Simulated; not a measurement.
# CdClHS (SMILES [SH][Cd][Cl]): energies and forces away from the minimum

An exercise on one series of results from a longer session: the logs are not shown, and one member is left open.

Program: an electronic-structure code, Gaussian basis. Level of theory: single points with forces in def2-TZVPP. These are calculated values, not measurements.

Levels: PBE-D4, r2SCAN-D4, PBE0-D4, wB97M-V, Hartree-Fock, MP2, CCSD, CCSD(T). Each coordinate is moved by a Gaussian draw of the width named (0.7 of it for atoms other than hydrogen): 0.02, 0.04, 0.06, 0.04 Å.

Cores are frozen in the correlated methods. Filled d shells of the heavier atoms are correlated. Core potentials replace the inner electrons past krypton, and spin-orbit coupling is left out.

2 further runs of the same task are left out: 2 set aside as unsound or not needed.

### The starting structure

SMILES `[SH][Cd][Cl]`, 4 atoms, charge 0, spin multiplicity 1.

Atoms are counted from 1 here; the program's logs count them from 0.

Bond lengths: S1–Cd2 1.889 Å, S1–H4 1.469 Å, Cd2–Cl3 1.138 Å. Angles: Cd2–S1–H4 94.5°, S1–Cd2–Cl3 163.2°.

Coordinates:

```
S    -1.23120    0.04400   -0.23950
Cd    0.42140   -0.62020    0.38980
Cl    1.50670   -0.70480    0.72100
H    -0.64140    1.22070   -0.89160
```

Set-up of the first run:

File pre/in.yaml:

```yaml
crystal:
  periodic: [false, false, false]
  atoms:
    - {symbol: S, position_ang: [-1.231200, 0.044000, -0.239500]}
    - {symbol: Cd, position_ang: [0.421400, -0.620200, 0.389800]}
    - {symbol: Cl, position_ang: [1.506700, -0.704800, 0.721000]}
    - {symbol: H, position_ang: [-0.641400, 1.220700, -0.891600]}
basis:
  gaussian: {orbitals: def2-SVP}
hamiltonian: {xc: pbe, dispersion: d4}
relax: {f_tol: 0.03, max_steps: 250}
```

No record of the launch command was kept for these runs.

Among the steps run: A first relaxation in a small basis; Relaxation at PBE0-D4; Reference energies at the minimum; Structure 1, width 0.02 Å; Structure 2, width 0.04 Å; Structure 3, width 0.06 Å; Structure 4, width 0.04 Å.

One table of the session follows, with a row left open; its other results are not shown here.

```
   method  RMS force component (eV/Å)  angle to CCSD(T) forces (°)  dipole (D)
   PBE-D4                       0.602                          4.4        1.36
r2SCAN-D4                       0.502                          3.4        1.39
  PBE0-D4                           ?                            ?           ?
  wB97M-V                       0.453                          2.8        1.31
  CCSD(T)                       0.450                    reference        1.32
```

Q: Estimate the row for PBE0-D4 from the others.

As computed: RMS force component (eV/Å): 0.492; angle to CCSD(T) forces (°): 2.5; dipole (D): 1.36. In the column «RMS force component (eV/Å)» it lies between wB97M-V (0.453) and r2SCAN-D4 (0.502).

Run times: 38 timed runs behind this (inputs of 4 atoms) took 1.5 s to 4.6 min of wall time each (median 4.4 s), on 4 threads (processor not recorded). Among them: PBE-D4/def2-TZVPP (7 runs), 1.5 to 1.8 s each; PBE0-D4/def2-TZVPP (7 runs), 2.1 to 2.7 s each; r2SCAN-D4/def2-TZVPP (7 runs), 3.7 to 4.6 s each; wB97M-V/def2-TZVPP (7 runs), 6.5 to 7.5 s each; PBE0-D4/def2-TZVP relaxation, 13 s; CCSD(T)/def2-TZVPP (7 runs), 17 s to 4.6 min each. This isn't a like-for-like benchmark. The program was a development build.
